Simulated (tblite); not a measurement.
**BSiNH4S (SMILES S[SiH]1BN1): GFN2-xTB**

What is the vertical singlet–triplet gap of BSiNH4S at GFN2-xTB? Input form: a Python script.

The results are computed with tblite 0.8.0.

35 further runs of the same task are left out: 35 set aside as unsound or not needed.

**1. The structure to begin with**

BSiNH4S: 8 atoms, total charge 0, spin state singlet. SMILES: `S[SiH]1BN1`. The coordinates come from a PBE0-D4/def2-TZVP relaxation. This is one conformer, not always the lowest.

Bond lengths: S1–Si2 2.130 Å, Si2–B3 1.919 Å, Si2–N4 1.750 Å, B3–N4 1.383 Å, S1–H5 1.344 Å, Si2–H6 1.482 Å, B3–H7 1.188 Å, N4–H8 1.010 Å. Some angles: S1–Si2–B3 124.2°, S1–Si2–N4 118.5°, B3–Si2–N4 44.0°, Si2–B3–N4 61.5°, Si2–N4–B3 74.5°, S1–Si2–H6 108.2°, B3–Si2–H6 127.6°, N4–Si2–H6 114.3°, Si2–S1–H5 95.1°, Si2–B3–H7 162.4°.

**2. Energy and gradient at GFN2-xTB**

Contents of calc.py:

```python
import json
import numpy as np
from tblite.interface import Calculator

symbols = ["S", "Si", "B", "N", "H", "H", "H", "H"]
numbers = np.array([16, 14, 5, 7, 1, 1, 1, 1])
positions = np.array([
    [-2.198700, -0.554700, -0.360400],
    [-0.326600, -0.039100, 0.515400],
    [1.350500, -0.825500, 0.014200],
    [0.999600, 0.392100, -0.541100],
    [-2.816800, 0.582000, 0.001900],
    [-0.578800, 0.932200, 1.605800],
    [2.264800, -1.577600, -0.080200],
    [1.398200, 1.033600, -1.211500],
]) / 0.529177210903

calculator = Calculator("GFN2-xTB", numbers, positions, charge=0, uhf=0)
calculator.set("verbosity", 0)
calculator.set("accuracy", 0.1)
calculator.add("spin-polarization", 1.0)
result = calculator.singlepoint()

print(f"E(total): {result.get('energy') * 27.211386:.8f} eV")
eps = np.atleast_2d(result.get("orbital-energies")) * 27.211386
occ = np.atleast_2d(result.get("orbital-occupations"))
filled = occ.sum(axis=0) if eps.shape[0] == 1 else occ[0]
homo = np.nonzero(filled > 0.5)[0].max()
print(f"HOMO {eps[0, homo]:.4f} eV")
if homo + 1 < eps.shape[1]:
    print(f"LUMO {eps[0, homo + 1]:.4f} eV, gap {eps[0, homo + 1] - eps[0, homo]:.4f} eV")
mu = result.get("dipole") * 2.541746
print(f"|mu|: {np.linalg.norm(mu):.4f} D, components " + " ".join(f"{c:.4f}" for c in mu))
q = result.get("charges")
g = result.get("gradient")
print("atom     charge      dE/dx        dE/dy        dE/dz   (Eh/bohr)")
for i, s in enumerate(symbols):
    print(f"{s:<2}{i + 1:<3} {q[i]:9.4f} {g[i, 0]:12.7f} {g[i, 1]:12.7f} {g[i, 2]:12.7f}")
print(f"gradient norm {np.linalg.norm(g):.6f} Eh/bohr")
out = {k: np.asarray(result.get(k)).tolist() for k in ("energy", "gradient", "charges", "dipole", "orbital-energies", "orbital-occupations")}
out.update(symbols=symbols, positions=(positions * 0.529177210903).tolist())
json.dump(out, open("results.json", "w"))
```

On the command line:

```bash
python calc.py
```

Output:

```text
E(total): -304.02819667 eV
HOMO -9.6016 eV
LUMO -5.9425 eV, gap 3.6590 eV
|mu|: 2.8100 D, components 1.6290 2.1900 0.6680
atom     charge      dE/dx        dE/dy        dE/dz   (Eh/bohr)
S 1     -0.4081    0.0113275   -0.0078666    0.0022216
Si2      0.4531   -0.0115229    0.0080774   -0.0209953
B 3      0.1912   -0.0009764    0.0066172   -0.0013479
N 4     -0.3575   -0.0096751   -0.0042927    0.0086032
H 5      0.1524   -0.0014997    0.0063264    0.0030736
H 6     -0.0855    0.0006345    0.0019082    0.0092409
H 7     -0.0789    0.0096917   -0.0087968   -0.0007400
H 8      0.1333    0.0020205   -0.0019733   -0.0000562
gradient norm 0.037250 Eh/bohr
```

Wall time 0.22 s (1 thread of Intel Xeon at 2.70GHz, shared host).

**3. The triplet at the same level**

Contents of molecule.xyz:

```xyz
8
start geometry
S     -2.198700    -0.554700    -0.360400
Si    -0.326600    -0.039100     0.515400
B      1.350500    -0.825500     0.014200
N      0.999600     0.392100    -0.541100
H     -2.816800     0.582000     0.001900
H     -0.578800     0.932200     1.605800
H      2.264800    -1.577600    -0.080200
H      1.398200     1.033600    -1.211500
```

Contents of calc.py:

```python
"""GFN2-xTB energy and gradient"""
import json
import numpy as np
from tblite.interface import Calculator
from tblite.interface import symbols_to_numbers

symbols = list(map(str, np.loadtxt("molecule.xyz", skiprows=2, usecols=0, dtype=str, ndmin=1)))
numbers = np.array(symbols_to_numbers(symbols))
positions = np.loadtxt("molecule.xyz", skiprows=2, usecols=(1, 2, 3), ndmin=2) / 0.52917721

calculator = Calculator("GFN2-xTB", numbers, positions, charge=0, uhf=2)
calculator.set("accuracy", 0.1)
calculator.add("spin-polarization", 1.0)
sp = calculator.singlepoint()

print(f"Total energy: {sp.get('energy') * 627.5095:.8f} kcal/mol")
eps = np.atleast_2d(sp.get("orbital-energies")) * 27.211386
occ = np.atleast_2d(sp.get("orbital-occupations"))
filled = occ.sum(axis=0) if eps.shape[0] == 1 else occ[0]
homo = np.nonzero(filled > 0.5)[0].max()
print("  MO   occupation   energy/eV")
for i in range(max(0, homo - 4), min(eps.shape[1], homo + 5)):
    print(f"{i + 1:4d} {filled[i]:10.4f} {eps[0, i]:12.4f}")
mu = sp.get("dipole") * 2.541746
print(f"|mu|: {np.linalg.norm(mu):.4f} D, components " + " ".join(f"{c:.4f}" for c in mu))
q = sp.get("charges")
g = sp.get("gradient")
print("atom     charge      dE/dx        dE/dy        dE/dz   (Eh/bohr)")
for i, s in enumerate(symbols):
    print(f"{s:<2}{i + 1:<3} {q[i]:9.4f} {g[i, 0]:12.7f} {g[i, 1]:12.7f} {g[i, 2]:12.7f}")
print(f"gradient norm {np.linalg.norm(g):.6f} Eh/bohr")
out = {k: np.asarray(sp.get(k)).tolist() for k in ("energy", "gradient", "charges", "dipole", "orbital-energies", "orbital-occupations")}
out.update(symbols=symbols, positions=(positions * 0.529177210903).tolist())
json.dump(out, open("results.json", "w"))
```

On the command line:

```bash
python calc.py
```

Output:

```text
------------------------------------------------------------
  cycle        total energy    energy error   density error
------------------------------------------------------------
      1     -10.73618496459  -1.0838625E+01   3.4016694E-01
      2     -10.72591682130   1.0268143E-02   2.9717895E-01
      3     -10.93804673647  -2.1212992E-01   1.6435878E-01
      4     -10.97932230618  -4.1275570E-02   1.6769737E-01
      5     -10.99710996652  -1.7787660E-02   1.3507237E-01
      6     -11.03523021174  -3.8120245E-02   6.1352796E-02
      7     -11.04795354056  -1.2723329E-02   3.5404729E-02
      8     -11.04825922664  -3.0568608E-04   2.8431554E-02
      9     -11.04699145636   1.2677703E-03   3.5005811E-02
     10     -11.04877192915  -1.7804728E-03   6.9732915E-03
     11     -11.04873996857   3.1960583E-05   3.0224632E-03
     12     -11.04878213884  -4.2170267E-05   8.1733684E-04
     13     -11.04878235047  -2.1162638E-07   2.8077321E-04
     14     -11.04878237978  -2.9317098E-08   1.4917105E-04
     15     -11.04878244538  -6.5599075E-08   5.0904374E-05
     16     -11.04878244019   5.1922040E-09   4.2095478E-05
     17     -11.04878244857  -8.3844700E-09   2.1403994E-05
     18     -11.04878244880  -2.2249225E-10   3.8786430E-06
     19     -11.04878244881  -1.8006929E-11   1.7401037E-06
------------------------------------------------------------

 total:                                   0.015 sec
Total energy: -6933.21595006 kcal/mol
  MO   occupation   energy/eV
   8     1.0000     -11.6208
   9     1.0000     -11.0126
  10     1.0000     -10.3740
  11     1.0000      -9.6647
  12     1.0000      -6.0304
  13     0.0000      -5.5117
  14     0.0000      -5.1071
  15     0.0000      -3.9753
  16     0.0000      -3.3114
|mu|: 2.6950 D, components 1.2896 2.1712 0.9412
atom     charge      dE/dx        dE/dy        dE/dz   (Eh/bohr)
S 1     -0.3964    0.0077011   -0.0008048    0.0043661
Si2      0.4390    0.0079276   -0.0076550   -0.0264367
B 3      0.1584   -0.0289020    0.0515705    0.0150156
N 4     -0.3482    0.0049757   -0.0317446    0.0234721
H 5      0.1305   -0.0031487    0.0048168   -0.0007119
H 6     -0.0447   -0.0011784   -0.0036127    0.0094541
H 7     -0.0819    0.0100684   -0.0093190   -0.0135318
H 8      0.1433    0.0025564   -0.0032513   -0.0116275
gradient norm 0.082850 Eh/bohr
```

Wall time 0.27 s (1 thread of Intel Xeon at 2.70GHz, shared host).

**4. Outcome**

Level: GFN2-xTB.

| quantity | value |
| --- | --- |
| singlet: total energy | -11.17283 Eh |
| singlet: dipole moment | 2.81 D |
| singlet: HOMO energy | -9.60 eV |
| singlet: LUMO energy | -5.94 eV |
| singlet: HOMO–LUMO gap | 3.66 eV |
| singlet: largest force on an atom | 1.300 eV/Å |
| triplet: total energy | -11.04878 Eh |
| triplet: dipole moment | 2.70 D |
| triplet: HOMO energy (as the program lists it) | -6.03 eV |
| triplet: LUMO energy (as the program lists it) | -5.51 eV |
| triplet: largest force on an atom | 3.136 eV/Å |
| vertical energy of the triplet above the singlet | 3.376 eV |

**Reading.** At this shape the triplet lies 3.38 eV (326 kJ/mol) above the singlet. The largest force (singlet) is 1.30 eV/Å: the shape isn't a stationary point for this species at this level. Mulliken charges (singlet) run from -0.41 on S1 to +0.45 on Si2.
